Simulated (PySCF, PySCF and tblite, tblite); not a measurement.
# C2H6F4O3Si3: conformers and averaged spectra

Aim: find the conformers of C2H6F4O3Si3 (`C[Si]1(C)O[Si](F)(F)O[Si](F)(F)O1`), weigh them, and average their properties.

Programs: PySCF 2.14.0 with density-fitted response routines of our own, and tblite 0.8.0. All values are computed, except where a source is named. Atoms count from 0 throughout.

### Step 1. The molecule as given

18 atoms, charge 0, multiplicity 1; geometry from: MMFF94s geometry.

Bonds of the start (Å): C0–H12 1.11, C0–H13 1.09, C0–H14 1.09, C0–Si1 1.87, C2–H15 1.08, C2–H16 1.10, C2–H17 1.10, O3–Si4 1.67, O7–Si8 1.64, Si1–C2 1.85, Si1–O11 1.67, Si1–O3 1.67, Si4–F5 1.60, Si4–F6 1.59, Si4–O7 1.65, Si8–F10 1.60, Si8–F9 1.60, Si8–O11 1.67.

### Step 2. GFN2-xTB relaxation, conformer 1

Job settings and geometry (Å):

```
{"job": {"xc": "GFN2-xTB", "basis": "xTB", "kind": "relax"}, "charge": 0, "multiplicity": 1}
C     -1.971400    -0.754700     0.779900
Si    -0.664100    -0.010400    -0.329400
C     -1.425400     0.474400    -1.944200
O      0.582700    -1.097900    -0.570700
Si     2.119800    -1.195600     0.063100
F      3.136400    -1.564700    -1.118100
F      2.158200    -2.308100     1.193000
O      2.530400     0.269600     0.708400
Si     1.536600     1.496600     1.153200
F      1.325700     1.470600     2.740800
F      2.163300     2.891500     0.697000
O      0.052900     1.299400     0.419600
H     -2.782400    -0.025200     0.978700
H     -1.554700    -1.052900     1.742300
H     -2.428500    -1.626700     0.315800
H     -0.689300     0.915200    -2.604100
H     -2.224300     1.221300    -1.789500
H     -1.874500    -0.396100    -2.447600
```

Command:

```sh
OMP_NUM_THREADS=1 python ens_run.py task.json out
```

This one command runs the whole study; its stages follow in the order run.

Standard output:

```text
step      E/eV     max force
  0   -1203.28132    2.026
  1   -1203.49074    0.751
  2   -1203.56200    0.542
  3   -1203.59158    0.399
  4   -1203.60503    0.278
  5   -1203.61535    0.227
  6   -1203.62430    0.281
  7   -1203.62924    0.185
  8   -1203.63268    0.173
  9   -1203.63583    0.182
 10   -1203.63882    0.161
 11   -1203.64140    0.145
 12   -1203.64384    0.117
 13   -1203.64611    0.121
 14   -1203.64807    0.133
 15   -1203.64997    0.154
 16   -1203.65254    0.178
 17   -1203.65684    0.188
 18   -1203.66293    0.219
 19   -1203.66786    0.170
 20   -1203.67050    0.105
 21   -1203.67246    0.087
 22   -1203.67422    0.102
 23   -1203.67640    0.116
 24   -1203.67840    0.104
 25   -1203.67987    0.071
 26   -1203.68091    0.067
 27   -1203.68189    0.082
 28   -1203.68285    0.069
 29   -1203.68351    0.047
 30   -1203.68378    0.027
 31   -1203.68378    0.027
 32   -1203.68385    0.024
 33   -1203.68405    0.019
 34   -1203.68408    0.016
 35   -1203.68420    0.032
 36   -1203.68428    0.039
 37   -1203.68441    0.034
 38   -1203.68450    0.019
 39   -1203.68456    0.018
 40   -1203.68461    0.021
 41   -1203.68470    0.034
 42   -1203.68486    0.043
 43   -1203.68512    0.039
 44   -1203.68543    0.038
 45   -1203.68573    0.044
 46   -1203.68600    0.050
 47   -1203.68630    0.057
 48   -1203.68665    0.050
 49   -1203.68694    0.037
 50   -1203.68714    0.036
 51   -1203.68727    0.032
 52   -1203.68740    0.030
 53   -1203.68754    0.027
 54   -1203.68770    0.034
 55   -1203.68784    0.033
 56   -1203.68794    0.027
 57   -1203.68802    0.017
 58   -1203.68807    0.019
 59   -1203.68811    0.017
 60   -1203.68815    0.015
 61   -1203.68819    0.014
 62   -1203.68822    0.012
 63   -1203.68825    0.015
 64   -1203.68828    0.013
 65   -1203.68831    0.012
 66   -1203.68834    0.014
 67   -1203.68838    0.018
 68   -1203.68843    0.018
 69   -1203.68848    0.018
 70   -1203.68853    0.018
 71   -1203.68858    0.018
 72   -1203.68866    0.026
 73   -1203.68874    0.022
 74   -1203.68881    0.018
 75   -1203.68885    0.018
 76   -1203.68889    0.021
 77   -1203.68895    0.026
 78   -1203.68901    0.018
 79   -1203.68906    0.013
 80   -1203.68909    0.013
 81   -1203.68912    0.019
 82   -1203.68915    0.017
 83   -1203.68918    0.012
 84   -1203.68920    0.011
 85   -1203.68922    0.016
 86   -1203.68925    0.022
 87   -1203.68927    0.016
 88   -1203.68929    0.007
 89   -1203.68929    0.006
 90   -1203.68930    0.010
 91   -1203.68932    0.018
 92   -1203.68935    0.026
 93   -1203.68940    0.027
 94   -1203.68944    0.019
 95   -1203.68947    0.011
 96   -1203.68949    0.011
 97   -1203.68951    0.014
 98   -1203.68955    0.019
 99   -1203.68959    0.016
100   -1203.68962    0.010
101   -1203.68963    0.010
102   -1203.68965    0.011
103   -1203.68967    0.015
104   -1203.68971    0.015
105   -1203.68973    0.008
106   -1203.68974    0.007
107   -1203.68974    0.007
108   -1203.68975    0.006
109   -1203.68976    0.007
110   -1203.68977    0.005
111   -1203.68977    0.006
112   -1203.68978    0.006
113   -1203.68978    0.005
114   -1203.68979    0.005
115   -1203.68980    0.005
```

The energy fell by 0.408 eV, and the atoms moved 0.23 Å (root mean square).

### Step 3. Shieldings, conformer 1: CAM-B3LYP/pcSseg-1 in dichloromethane

Job settings and geometry (Å):

```
{"job": {"xc": "CAM-B3LYP", "basis": "pcSseg-1", "solvent": "dichloromethane", "kind": "nmr", "pop": true}, "charge": 0, "multiplicity": 1}
C     -2.037926    -0.815321     0.907986
Si    -0.738414    -0.063447    -0.239602
C     -1.223663     0.533648    -1.965609
O      0.471218    -1.178843    -0.422914
Si     1.997519    -1.155217     0.022246
F      2.929421    -1.305757    -1.247083
F      2.287784    -2.364191     1.000244
O      2.389384     0.207139     0.774325
Si     1.427052     1.452777     1.086464
F      1.405904     1.684019     2.651166
F      2.042110     2.738826     0.400825
O     -0.053465     1.215837     0.557173
H     -2.834064    -0.106351     1.110726
H     -1.606162    -1.110186     1.861883
H     -2.486892    -1.696746     0.461904
H     -0.369154     0.939279    -2.502808
H     -1.979164     1.310634    -1.910926
H     -1.630249    -0.279782    -2.557657
```

Standard output:

```text
coarse grid: 18368 points
cycle   1  E = -1573.2176447459  dE =  2.062e+00  |g| = 1.510e+00  |ddm| = 4.229e+00
cycle   2  E = -1573.1346996512  dE =  8.295e-02  |g| = 1.744e+00  |ddm| = 1.767e+00
cycle   3  E = -1573.5851234957  dE = -4.504e-01  |g| = 7.651e-02  |ddm| = 9.272e-01
cycle   4  E = -1573.5859947448  dE = -8.712e-04  |g| = 4.397e-02  |ddm| = 8.238e-02
cycle   5  E = -1573.5863446684  dE = -3.499e-04  |g| = 1.235e-02  |ddm| = 2.919e-02
cycle   6  E = -1573.5863676308  dE = -2.296e-05  |g| = 2.886e-03  |ddm| = 7.855e-03
cycle   7  E = -1573.5863692335  dE = -1.603e-06  |g| = 5.088e-04  |ddm| = 2.138e-03
final grid: 170472 points
cycle   8  E = -1573.7067975040  dE = -3.365e-05  |g| = 4.887e-03  |ddm| = 1.220e-02
cycle   9  E = -1573.7067975266  dE = -2.264e-08  |g| = 5.061e-03  |ddm| = 5.569e-03
cycle  10  E = -1573.7068020170  dE = -4.490e-06  |g| = 4.003e-04  |ddm| = 2.726e-03
cycle  11  E = -1573.7068020401  dE = -2.313e-08  |g| = 1.619e-04  |ddm| = 3.178e-04
cycle  12  E = -1573.7068020450  dE = -4.868e-09  |g| = 3.855e-05  |ddm| = 1.127e-04
cycle  13  E = -1573.7068020452  dE = -1.878e-10  |g| = 1.362e-05  |ddm| = 2.934e-05
converged SCF energy = -1573.7068020452

GIAO shielding tensors (ppm)
atom      isotropic    diamagn.    paramagn.     s11        s22        s33       span
  0 C      183.231     256.236     -73.005    175.748    177.966    195.979     20.231
  1 Si     335.540     883.876    -548.336    291.054    301.266    414.300    123.246
  2 C      183.227     256.224     -72.997    175.739    177.952    195.992     20.253
  3 O      243.133     405.986    -162.853    220.703    225.096    283.600     62.897
  4 Si     443.567     882.652    -439.084    434.927    441.491    454.283     19.355
  5 F      336.391     468.676    -132.285    294.858    300.988    413.326    118.468
  6 F      336.375     468.688    -132.313    294.837    300.997    413.291    118.454
  7 O      257.129     402.354    -145.225    237.351    246.794    287.242     49.891
  8 Si     443.580     882.651    -439.072    434.944    441.514    454.281     19.336
  9 F      336.412     468.679    -132.267    294.898    300.994    413.343    118.444
 10 F      336.382     468.681    -132.300    294.850    300.998    413.297    118.447
 11 O      243.139     405.984    -162.844    220.697    225.105    283.616     62.919
 12 H       31.323      30.711       0.612     26.971     28.401     38.596     11.626
 13 H       31.234      33.084      -1.850     26.571     30.048     37.083     10.512
 14 H       31.327      30.712       0.614     26.972     28.402     38.606     11.634
 15 H       31.233      33.079      -1.846     26.569     30.049     37.081     10.512
 16 H       31.326      30.708       0.618     26.972     28.398     38.608     11.637
 17 H       31.326      30.714       0.612     26.974     28.407     38.596     11.622
```

Run time: 4.8 min. Hardware: 1 thread of Intel Xeon at 2.50GHz, shared host; peak memory 1.6 GiB.

Key values: HOMO -10.13 eV, LUMO 1.36 eV; dipole 4.37 D.

### Step 4. Boltzmann average: properties at CAM-B3LYP/pcSseg-1 in dichloromethane

Job settings and geometry (Å):

```
{"job": {"study": "conf", "smiles": "C[Si]1(C)O[Si](F)(F)O[Si](F)(F)O1", "search": {"seed": 9929, "n_embed": 60, "ff_keep": 14, "window": 3.0, "nmax": 10, "temps": [250, 273.15, 298.15, 323.15, 373.15], "t_ref": 298.15, "order": 0.0005}, "level": {"nmr": {"xc": "CAM-B3LYP", "basis": "pcSseg-1", "solvent": "dichloromethane"}}, "kind": "conf"}, "charge": 0, "multiplicity": 1}
C     -2.037926    -0.815321     0.907986
Si    -0.738414    -0.063447    -0.239602
C     -1.223663     0.533648    -1.965609
O      0.471218    -1.178843    -0.422914
Si     1.997519    -1.155217     0.022246
F      2.929421    -1.305757    -1.247083
F      2.287784    -2.364191     1.000244
O      2.389384     0.207139     0.774325
Si     1.427052     1.452777     1.086464
F      1.405904     1.684019     2.651166
F      2.042110     2.738826     0.400825
O     -0.053465     1.215837     0.557173
H     -2.834064    -0.106351     1.110726
H     -1.606162    -1.110186     1.861883
H     -2.486892    -1.696746     0.461904
H     -0.369154     0.939279    -2.502808
H     -1.979164     1.310634    -1.910926
H     -1.630249    -0.279782    -2.557657
```

Standard output:

```text
conformer  sym    E(xTB)   E(DFT)   G(298.15 K)  weight  dipole/D
    1     C2v     0.000    0.000    0.000   1.0000    4.374

mean shielding (ppm) by class
class atoms           250 K   273.15 K   298.15 K   323.15 K   373.15 K
  0 C  0,2          183.229    183.229    183.229    183.229    183.229
  1 Si 1             335.54     335.54     335.54     335.54     335.54
  2 O  3,11         243.136    243.136    243.136    243.136    243.136
  3 Si 4,8          443.573    443.573    443.573    443.573    443.573
  4 F  5,6,9         336.39     336.39     336.39     336.39     336.39
  5 O  7            257.129    257.129    257.129    257.129    257.129
  6 H  12,13,14      31.295     31.295     31.295     31.295     31.295
```

The search (ETKDG and KDG, MMFF94s, GFN2-xTB) embedded 60 structures, kept 1 distinct ones after the force field and 1 after xTB; 1 was carried on (window 3.0 kcal/mol at the search's own energies). Energies: CAM-B3LYP/pcSseg-1 in dichloromethane with D3(BJ).

The conformers at 298 K:

```csv
no.,group,mirror pair,ΔE xTB,ΔE DFT,ΔG,weight (%),μ (D),"A, B, C (GHz)"
1,C2v,no,0.00,0.00,0.00,100.0,4.37,"0.67, 0.66, 0.46"
```

Energies in kcal/mol. ΔG holds xTB vibrations and rotation, symmetry numbers and mirror pairs.

Shifts against references run at the same level (13C TMS 185.9, 1H TMS 31.76, 29Si TMS 340.7 ppm of shielding), by class of atoms, at 298 K:

```csv
atoms,environment,average
"C0, C2",methyl carbon bonded to Si,2.6
"H12, H13, H14 and 3 more",hydrogen on a methyl carbon bonded to Si,0.46
Si1,"silicon bonded to 2 C, 2 O, in a 6-membered ring",5.1
"Si4, Si8","silicon bonded to 2 F, 2 O, in a 6-membered ring",-102.9
"O3, O11","oxygen bonded to 2 Si, in a 6-membered ring",243.1 (σ)
O7,"oxygen bonded to 2 Si, in a 6-membered ring",257.1 (σ)
"F5, F6, F9, F10",fluorine bonded to Si,336.4 (σ)
```

### Step 5. Results

```
                                                    quantity                                                  value
                                                  conformers  1; the first in weight is no. 1 (C2v), 100 % at 298 K
                                     root-mean-square dipole                                                 4.37 D
 averaged 13C shifts (CAM-B3LYP/pcSseg-1 in dichloromethane)                                                2.6 ppm
  averaged 1H shifts (CAM-B3LYP/pcSseg-1 in dichloromethane)                                               0.46 ppm
averaged 29Si shifts (CAM-B3LYP/pcSseg-1 in dichloromethane)                                        5.1, -102.9 ppm
```

**Reading.** The search found one conformer in the window, so the averages are its own values.
